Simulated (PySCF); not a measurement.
# USCS-MP2/CRENBL (density fitting with cc-pvqz-jkfit, core potential) run of C2H2ClSi (SMILES [C]#C[SiH2]Cl), part 2 of 2

PySCF 2.14.0.

### Step 3. The distorted shape at the same level

run.py reads:

```python
from pyscf import gto, mp

molecule = gto.Mole()
molecule.atom = '''
C        0.870880      -2.092420       1.157829
C        0.483131      -1.065530       0.573360
Si      -0.065712       0.464700      -0.202173
Cl      -1.817178       0.120051      -1.255341
H        0.950229       0.949875      -1.127200
H       -0.392974       1.476002       0.819397
'''
molecule.max_memory = 1860
molecule.spin = 1
molecule.basis = 'crenbl'
molecule.ecp = {'C': 'crenbl', 'Si': 'crenbl', 'Cl': 'crenbl'}
molecule.verbose = 4
molecule.charge = 0
molecule.build()

mf = molecule.UHF()
mf = mf.density_fit(auxbasis='cc-pvqz-jkfit')
mf.kernel()

pt = mp.MP2(mf).run()
energy = mf.e_tot + 1.2 * pt.e_corr_os + pt.e_corr_ss / 3
print('Final energy', energy)
dip = mf.dip_moment()
pop, q = mf.mulliken_pop()
```

Started as:

```console
$ OMP_NUM_THREADS=1 python run.py
```

Log:

```text
PySCF version 2.14.0

[INPUT] num. atoms = 6
[INPUT] num. electrons = 21
[INPUT] charge = 0
[INPUT] spin (= nelec alpha-beta = 2S) = 1
[INPUT] symmetry False subgroup None
[INPUT] Mole.unit = angstrom
[INPUT] Symbol           X                Y                Z      unit          X                Y                Z       unit  Magmom
[INPUT]  1 C      0.870880000000  -2.092420000000   1.157829000000 AA    1.645724687361  -3.954100737562   2.187979709079 Bohr   0.0
[INPUT]  2 C      0.483131000000  -1.065530000000   0.573360000000 AA    0.912985272287  -2.013559877508   1.083493370781 Bohr   0.0
[INPUT]  3 Si    -0.065712000000   0.464700000000  -0.202173000000 AA   -0.124177683097   0.878155730085  -0.382051599782 Bohr   0.0
[INPUT]  4 Cl    -1.817178000000   0.120051000000  -1.255341000000 AA   -3.433968739585   0.226863510980  -2.372250682938 Bohr   0.0
[INPUT]  5 H      0.950229000000   0.949875000000  -1.127200000000 AA    1.795672565619   1.795003602571  -2.130099287610 Bohr   0.0
[INPUT]  6 H     -0.392974000000   1.476002000000   0.819397000000 AA   -0.742613234075   2.789239539310   1.548435917290 Bohr   0.0

nuclear repulsion = 37.984687589071
number of shells = 40
number of NR pGTOs = 72
number of NR cGTOs = 72
basis = crenbl
ecp = {'C': 'crenbl', 'Si': 'crenbl', 'Cl': 'crenbl'}

******** <class 'pyscf.df.df_jk.DFUHF'> ********
method = DFUHF
initial guess = minao
damping factor = 0
level_shift factor = 0
DIIS = <class 'pyscf.scf.diis.CDIIS'>
diis_start_cycle = 1
diis_space = 8
diis_damp = 0
SCF conv_tol = 1e-09
SCF conv_tol_grad = None
SCF max_cycles = 50
direct_scf = False
number electrons alpha = 11  beta = 10
Set gradient conv threshold to 3.16228e-05
******** <class 'pyscf.df.df.DF'> ********
auxbasis = cc-pvqz-jkfit
init E= -5.67919501273297
[... the frontier-level lines of each cycle are left out ...]

cycle= 1 E= -30.3500733939018  delta_E= -24.7  |g|= 0.515  |ddm|= 2.46
cycle= 2 E= -30.4286033306597  delta_E= -0.0785  |g|= 0.0831  |ddm|= 0.648
cycle= 3 E= -30.4408518679775  delta_E= -0.0122  |g|= 0.0478  |ddm|= 0.195
cycle= 4 E= -30.4461688413373  delta_E= -0.00532  |g|= 0.0373  |ddm|= 0.105
cycle= 5 E= -30.4493204989472  delta_E= -0.00315  |g|= 0.0295  |ddm|= 0.0574
cycle= 6 E= -30.4521114354463  delta_E= -0.00279  |g|= 0.0284  |ddm|= 0.0483
cycle= 7 E= -30.4558279491366  delta_E= -0.00372  |g|= 0.0271  |ddm|= 0.0666
cycle= 8 E= -30.4671940002995  delta_E= -0.0114  |g|= 0.0114  |ddm|= 0.331
cycle= 9 E= -30.4672304189012  delta_E= -3.64e-05  |g|= 0.0053  |ddm|= 0.0289
cycle= 10 E= -30.4673717900132  delta_E= -0.000141  |g|= 0.00242  |ddm|= 0.032
cycle= 11 E= -30.4673888212886  delta_E= -1.7e-05  |g|= 0.00144  |ddm|= 0.0112
cycle= 12 E= -30.4673968324534  delta_E= -8.01e-06  |g|= 0.000836  |ddm|= 0.0124
cycle= 13 E= -30.4673991938994  delta_E= -2.36e-06  |g|= 0.000494  |ddm|= 0.00831
cycle= 14 E= -30.4674000844374  delta_E= -8.91e-07  |g|= 0.000325  |ddm|= 0.00539
cycle= 15 E= -30.4674007278326  delta_E= -6.43e-07  |g|= 4.08e-05  |ddm|= 0.00241
cycle= 16 E= -30.4674007373913  delta_E= -9.56e-09  |g|= 6.12e-06  |ddm|= 0.000258
cycle= 17 E= -30.4674007374833  delta_E= -9.2e-11  |g|= 2.17e-06  |ddm|= 2.11e-05
Extra cycle  E= -30.4674007374923  delta_E= -9.08e-12  |g|= 1.41e-06  |ddm|= 4.3e-06
converged SCF energy = -30.4674007374923  <S^2> = 1.355373  2S+1 = 2.5340663

******** <class 'pyscf.mp.dfump2.DFUMP2'> ********
nocc = (np.int64(11), np.int64(10)), nmo = (72, 72)
E(DFUMP2) = -30.6864052925905  E_corr = -0.219004555098128
E(SCS-DFUMP2) = -30.6847252513762  E_corr = -0.217324513883869
E_corr(same-spin) = -0.0524780218083278
E_corr(oppo-spin) = -0.1665265332898
Final energy -30.684725251376214
Dipole moment(X, Y, Z, Debye):  2.27082,  0.50788,  1.33438
 ** Mulliken pop       alpha | beta **
pop of  0 C 2s       -0.03076 | -0.01521
pop of  0 C 3s        0.56233 | 0.26714
pop of  0 C 4s        0.30822 | 0.05932
pop of  0 C 5s        0.00438 | -0.02056
pop of  0 C 2px       0.01254 | 0.00259
pop of  0 C 2py       0.01345 | 0.00293
pop of  0 C 2pz       0.01275 | 0.00269
pop of  0 C 3px       0.14342 | 0.03189
pop of  0 C 3py       0.16171 | 0.03923
pop of  0 C 3pz       0.14742 | 0.03372
pop of  0 C 4px       0.41376 | 0.09821
pop of  0 C 4py       0.41669 | 0.08799
pop of  0 C 4pz       0.41529 | 0.09728
pop of  0 C 5px       0.20029 | 0.02665
pop of  0 C 5py       0.13804 | -0.00688
pop of  0 C 5pz       0.18944 | 0.02334
pop of  1 C 2s       -0.02238 | -0.02498
pop of  1 C 3s        0.39684 | 0.44849
pop of  1 C 4s        0.11782 | 0.25395
pop of  1 C 5s        0.15899 | 0.13230
pop of  1 C 2px       0.00362 | 0.01134
pop of  1 C 2py       0.00785 | 0.01033
pop of  1 C 2pz       0.00440 | 0.01116
pop of  1 C 3px       0.04351 | 0.12653
pop of  1 C 3py       0.09389 | 0.11890
pop of  1 C 3pz       0.05305 | 0.12550
pop of  1 C 4px       0.14009 | 0.39886
pop of  1 C 4py       0.27222 | 0.38050
pop of  1 C 4pz       0.16331 | 0.39427
pop of  1 C 5px       0.07209 | 0.26941
pop of  1 C 5py       0.05509 | 0.14346
pop of  1 C 5pz       0.06633 | 0.24841
pop of  2 Si 3s        0.00000 | 0.00000
pop of  2 Si 4s       -0.06535 | -0.06144
pop of  2 Si 5s        0.49901 | 0.46563
pop of  2 Si 6s        0.16792 | 0.17516
pop of  2 Si 3px      -0.00013 | -0.00012
pop of  2 Si 3py      -0.00019 | -0.00016
pop of  2 Si 3pz      -0.00017 | -0.00015
pop of  2 Si 4px      -0.00225 | -0.00214
pop of  2 Si 4py      -0.00216 | -0.00171
pop of  2 Si 4pz      -0.00240 | -0.00222
pop of  2 Si 5px       0.23239 | 0.22230
pop of  2 Si 5py       0.26333 | 0.21605
pop of  2 Si 5pz       0.26543 | 0.24759
pop of  2 Si 6px       0.02956 | 0.02746
pop of  2 Si 6py       0.01092 | 0.00559
pop of  2 Si 6pz       0.07001 | 0.06286
pop of  3 Cl 3s       -0.00002 | -0.00002
pop of  3 Cl 4s       -0.11396 | -0.11411
pop of  3 Cl 5s        0.60132 | 0.60234
pop of  3 Cl 6s        0.51265 | 0.51042
pop of  3 Cl 3px      -0.00029 | -0.00030
pop of  3 Cl 3py      -0.00036 | -0.00036
pop of  3 Cl 3pz      -0.00034 | -0.00034
pop of  3 Cl 4px      -0.00391 | -0.00400
pop of  3 Cl 4py      -0.00444 | -0.00444
pop of  3 Cl 4pz      -0.00428 | -0.00432
pop of  3 Cl 5px       0.39382 | 0.40177
pop of  3 Cl 5py       0.45869 | 0.45858
pop of  3 Cl 5pz       0.43848 | 0.44232
pop of  3 Cl 6px       0.43777 | 0.44299
pop of  3 Cl 6py       0.51159 | 0.51049
pop of  3 Cl 6pz       0.48292 | 0.48460
pop of  4 H 1s        0.00317 | 0.00330
pop of  4 H 2s        0.05236 | 0.05425
pop of  4 H 3s        0.32274 | 0.33724
pop of  4 H 4s        0.16844 | 0.17606
pop of  5 H 1s        0.00312 | 0.00326
pop of  5 H 2s        0.05148 | 0.05367
pop of  5 H 3s        0.31909 | 0.33535
pop of  5 H 4s        0.16830 | 0.17779
In total            11.00000 | 10.00000
 ** Mulliken atomic charges   ( Nelec_alpha | Nelec_beta ) **
charge of  0C =      0.16070  (     3.10898      0.73032 )
charge of  1C =     -0.67517  (     1.62673      3.04844 )
charge of  2Si =      1.17937  (     1.46595      1.35469 )
charge of  3Cl =     -0.43529  (     3.70965      3.72563 )
charge of  4H =     -0.11756  (     0.54671      0.57086 )
charge of  5H =     -0.11205  (     0.54199      0.57007 )
```

It took 2.4 s on 1 thread of Intel Xeon Platinum 8375C at 2.90GHz (Ice Lake), shared host; peak memory 0.15 GiB.

### Step 4. Summary of results

What follows sums up all 2 parts.

At USCS-MP2/CRENBL (density fitting with cc-pvqz-jkfit, core potential):

```
                                                                   quantity         value
                                                  first shape: total energy  -30.68750 Eh
                          first shape: dipole moment (Hartree–Fock density)        2.44 D
    first shape: HOMO energy (Hartree–Fock orbitals) (highest over α and β)     -11.73 eV
     first shape: LUMO energy (Hartree–Fock orbitals) (lowest over α and β)       0.42 eV
                                            first shape: correlation energy    -222.8 mEh
                             first shape: ⟨S²⟩ of the reference determinant         1.239
                                              distorted shape: total energy  -30.68473 Eh
                      distorted shape: dipole moment (Hartree–Fock density)        2.68 D
distorted shape: HOMO energy (Hartree–Fock orbitals) (highest over α and β)     -11.74 eV
 distorted shape: LUMO energy (Hartree–Fock orbitals) (lowest over α and β)       0.37 eV
                                        distorted shape: correlation energy    -217.3 mEh
                         distorted shape: ⟨S²⟩ of the reference determinant         1.355
                                     energy change with the atoms displaced      0.076 eV
```

With the atoms displaced the energy rises by 0.08 eV (1.7 kcal/mol). The first shape isn't relaxed at this level, so the change isn't measured from a minimum. ⟨S²⟩ (first shape) is 1.24 where a pure doublet has 0.75: the reference is spin-contaminated. ⟨S²⟩ (distorted shape) is 1.36 where a pure doublet has 0.75: the reference is spin-contaminated.
